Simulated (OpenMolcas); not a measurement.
# Eu²⁺ among point charges: CASSCF levels and susceptibility

Aim: the splitting of the states of Eu²⁺ in the field of 2 point charges, its lowest levels with spin-orbit coupling and its magnetic susceptibility.

Method: state-averaged CASSCF, spin-orbit coupling by RASSI with atomic mean-field integrals. Code: OpenMolcas 26.06.

### Step 1. The system

| Quantity | Value |
| --- | --- |
| Species | Eu²⁺ (europium, Z = 63, 61 electrons) |
| Basis | ANO-RCC-VDZP [7s6p4d2f1g], 68 functions |
| Scalar Hamiltonian | DKH2, point nucleus |
| Inactive shells | 1s 2s 2p 3s 3p 3d 4s 4p 4d 5s 5p |
| Active space | 7 electrons in 7 orbitals (4f) |
| Some configurations of this space | 4f⁷ |
| Orbitals | optimised for the highest spin of each parity, averaged over all roots |

Outer shells as boxes (Hund's rule):

4f7
```
4f [↑ ][↑ ][↑ ][↑ ][↑ ][↑ ][↑ ]
```

The ion sits among 2 point charges of -0.5 e arranged as a linear pair (D∞h), 2.55 Å from the ion.

The work runs as a chain of OpenMolcas steps in one folder; each step below is one input file. Labels, J, g values, rates, χT and fits are worked out afterwards by a script from the matrices that RASSI stores. The input lists half of the charges; inversion (Group=XYZ) makes the rest.

### Step 2. GATEWAY and SEWARD: basis and integrals

a.inp

```
&GATEWAY
Coord
1

Eu 0.0 0.0 0.0
Basis=ANO-RCC-VDZP
Group=XYZ
NoMove
AngMom=0.0 0.0 0.0
AMFI
XField
1 Angstrom 0
0.000000 0.000000 2.550000 -0.500000
&SEWARD
```

What it wrote:

```text
Basis set label: EU.ANO-RCC...7S6P4D2F1G.

      Electronic valence basis set:
      ------------------
      Associated Effective Charge  63.000000 au
      Associated Actual Charge     63.000000 au
      Nuclear Model: Point charge

      Shell  nPrim  nBasis  Cartesian Spherical Contaminant
         s      25       7        X
         p      22       6        X
         d      15       4                 X
         f      11       2                 X
         g       4       1                 X
                  Relativistic Douglas-Kroll-Hess integrals:
                    - DKH order of Hamiltonian: 2
                    - DKH order of Properties : 0
                  Atomic mean-field integrals
```

### Step 3. Reference wave functions, octets of odd parity, 1 root

a.inp

```
&RASSCF
FileOrb=start.orb
Symmetry=2
Spin=8
nActEl=7 0 0
Inactive=15 12
Ras2=0 7
CIRoot=1 1 1
SDav=1
CIMx=300
Iter=120 100
PrWF=0.3
OrbListing=Nothing
MaxOrb=0
>>> COPY $Project.JobIph JOB001
```

start.orb holds the contracted functions of the basis, ordered by shell, or the orbitals of the step before.

What it wrote (excerpt; [...] marks lines left out):

```text
[...]
      Number of active orbitals                  7
[...]
      Spin quantum number                      3.5
[...]
      Active orbitals                            0   7
[...]
      Number of CSFs                             1
      Number of root(s) required                 1
[...]
      Convergence after 10 iterations
[...]
      Natural orbitals and occupation numbers for root  1
      sym 2:   1.000000   1.000000   1.000000   1.000000   1.000000   1.000000   1.000000
::    RASSCF root number  1 Total energy: -10834.78663139
```

### Step 4. CASSCF: sextets of odd parity, 48 roots

a.inp

```
&RASSCF
FileOrb=start.orb
Symmetry=2
Spin=6
nActEl=7 0 0
Inactive=15 12
Ras2=0 7
CIRoot=48 48 1
SDav=48
CIMx=300
Iter=120 100
PrWF=0.3
OrbListing=Nothing
MaxOrb=0
CIOnly
>>> COPY $Project.JobIph JOB002
```

What it wrote (excerpt; [...] marks lines left out):

```text
[...]
      Number of active orbitals                  7
[...]
      Spin quantum number                      2.5
[...]
      Active orbitals                            0   7
[...]
      Number of CSFs                            48
      Number of root(s) required                48
[...]
      Natural orbitals and occupation numbers for root  1
      sym 2:   1.000000   1.000000   1.000000   1.000000   1.000000   1.000000   1.000000
      Natural orbitals and occupation numbers for root  2
      sym 2:   1.015707   0.999409   1.004602   0.979435   0.985899   1.000255   1.014692
      Natural orbitals and occupation numbers for root  3
      sym 2:   1.014692   0.999409   0.985899   0.979435   1.004602   1.000255   1.015707
::    RASSCF root number  1 Total energy: -10834.61734020
::    RASSCF root number  2 Total energy: -10834.61705669
::    RASSCF root number  3 Total energy: -10834.61705669
[...]
::    RASSCF root number 27 Total energy: -10834.51274291
::    RASSCF root number 28 Total energy: -10834.51243111
::    RASSCF root number 29 Total energy: -10834.51233766
::    RASSCF root number 30 Total energy: -10834.51233766
```

CIOnly: the orbitals of an earlier block are kept, and only the CI is solved.

### Step 5. State interaction with spin-orbit coupling

a.inp

```
&RASSI
NrOfJobIphs=2 1 21
1
1 2 3 4 5 6 7 8 9 10 11 12 13 14 15 16 17 18 19 20 21
IphNames
JOB001
JOB002
EJob
SpinOrbit
DIPRint=1.0
SOCoupling=1000.0
Subsets=2
Property=9
'ANGMOM' 1 'ANGMOM' 2 'ANGMOM' 3 'MLTPL  1' 1 'MLTPL  1' 2 'MLTPL  1' 3
'AMFI' 1 'AMFI' 2 'AMFI' 3
SOProperty=3
'ANGMOM' 1 'ANGMOM' 2 'ANGMOM' 3
```

What it wrote (excerpt; [...] marks lines left out):

```text
SPIN-FREE ENERGIES:
  (Shifted by EMIN (a.u.) =     -10834.7866313863)
 SF State       Relative EMIN(au)   Rel lowest level(eV)    D:o, cm**(-1)      L_eff
     1             0.0000000000        0.0000000000              0.0000         0.0
     2             0.1692911824        4.6066477520          37155.1198         1.0
     3             0.1695746919        4.6143624399          37217.3430         1.0
     4             0.1695746919        4.6143624399          37217.3430         1.0
     5             0.1809754704        4.9245934254          39719.5246         6.0
     6             0.1809754704        4.9245934254          39719.5246         6.0
     7             0.1811032619        4.9280708110          39747.5717         6.0
     8             0.1811032619        4.9280708110          39747.5717         6.0
     9             0.1812421636        4.9318505179          39778.0570         6.0
    10             0.1812421636        4.9318505179          39778.0570         6.0
[...]
Eigenvalues of complex Hamiltonian:
   -----------------------------------
  (Shifted by EMIN (a.u.) =     -10834.7866313863)
 SO State       Relative EMIN(au)   Rel lowest level(eV)    D:o, cm**(-1)     J-value
     1            -0.0028842369        0.0000000000              0.0000         1.4
     2            -0.0028842369        0.0000000000              0.0000         1.4
     3            -0.0028789509        0.0001438378              1.1601         2.6
     4            -0.0028789509        0.0001438378              1.1601         2.6
     5            -0.0028754260        0.0002397560              1.9338         3.2
     6            -0.0028754260        0.0002397560              1.9338         3.2
     7            -0.0028736633        0.0002877227              2.3206         3.5
     8            -0.0028736633        0.0002877227              2.3206         3.5
     9             0.1654774196        4.5813540621          36951.1125         1.2
    10             0.1654774196        4.5813540621          36951.1125         1.2
    11             0.1658296280        4.5909381422          37028.4133         2.0
[...]
```

Time for these steps: 45 s (1 thread, shared host).

States without spin-orbit coupling:

```tsv
state	degeneracy	E (cm-1)	free-ion L (%)
8Sigma	1	0	S (100)
6Sigma	1	37155	P (100)
6Pi	2	37217	P (100)
6I	2	39720	I (100)
6H	2	39748	I (100)
6Gamma	2	39778	I (100)
6Phi	2	39809	I (100)
6Delta	2	39836	I (100)
6Pi	2	39855	I (100)
6Sigma	1	39862	I (100)
6Sigma	1	44585	D (100)
6Pi	2	44630	D (100)
6Delta	2	44744	D (100)
```

With spin-orbit coupling:

```csv
E (cm-1),Degeneracy,2S+1,J,abs mJ (%),g
0.0,2,8,3.50,7/2 (100),0.00 0.00 13.98
1.2,2,8,3.50,5/2 (100),0.00 0.00 9.99
1.9,2,8,3.50,3/2 (100),0.00 0.00 5.99
2.3,2,8,3.50,1/2 (100),2.00 7.99 7.99
36951,2,6,2.50,5/2 (100),0.00 0.00 9.25
37028,2,6,2.45,3/2 (100),0.00 0.00 5.06
37103,2,6,2.48,1/2 (100),1.40 5.06 5.06
37372,2,6,1.70,1/2 (100),2.71 4.31 4.31
37457,2,6,3.50,7/2 (100),0.00 0.00 11.95
37472,2,6,1.87,3/2 (100),0.00 0.00 7.18
37565,2,6,3.50,5/2 (100),0.00 0.00 8.63
37656,2,6,3.33,3/2 (100),0.00 0.00 5.62
37690,2,6,3.41,1/2 (100),1.85 6.73 6.73
40337,2,6,6.51,13/2 (100),0.00 0.00 14.92
40338,2,6,5.56,11/2 (100),0.00 0.00 10.78
40340,2,6,7.51,15/2 (100),0.00 0.00 18.76
40342,2,6,4.61,9/2 (100),0.00 0.00 6.56
40347,2,6,3.63,7/2 (100),0.00 0.00 2.29
40353,2,6,8.50,17/2 (100),0.00 0.00 22.01
40369,2,6,7.50,13/2 (100),0.00 0.00 16.40
40373,4,6,7.58,11/2 (50),
40379,2,6,5.68,9/2 (100),0.00 0.00 8.50
40386,2,6,4.81,7/2 (100),0.00 0.00 4.44
40394,2,6,3.88,5/2 (100),0.00 0.00 0.38
```

Principal g values are given for doublets only; a zero marks a field direction without first-order Zeeman splitting.

Powder χT (cm³ K/mol): 7.75 at 2 K, 7.84 at 5 K, 7.85 at 10 K, 7.86 at 20 K, 7.86 at 50 K, 7.86 at 100 K, 7.86 at 150 K, 7.86 at 200 K, 7.86 at 250 K, 7.86 at 300 K.

Stevens parameters of the J = 7/2 multiplet, 2 cm⁻¹ wide (cm⁻¹): B20 = -6.446e-02.

### Step 6. Outcome

```
                 quantity                               value
                   method                              CASSCF
   spin-free ground state  8Sigma, 1-fold in its orbital part
             lowest level       2-fold, g = 0.00, 0.00, 13.98
               next level                            1.2 cm⁻¹
              χT at 300 K                      7.86 cm³ K/mol
effective moment at 300 K                             7.93 μB
```

What this shows: The spin-free ground state (8Sigma) comes to 100 % from free-ion S terms and keeps the highest spin of the shell. The sextets rest on orbitals optimised for another spin in at least one step, which raises them against the optimised states. Not all states of the active space went into the spin-orbit step. Terms of lower spin are left out of the spin-orbit mixing, so the small splitting that they give the half-filled shell's ground term is missing or unsound. High states of lower spin are left out of the spin-orbit mixing, and CASSCF puts spin-flip levels too high. This is an electrostatic model: the charges have no orbitals.

Time and hardware: the OpenMolcas run behind this took 45 s of wall time on one thread (processor not recorded).
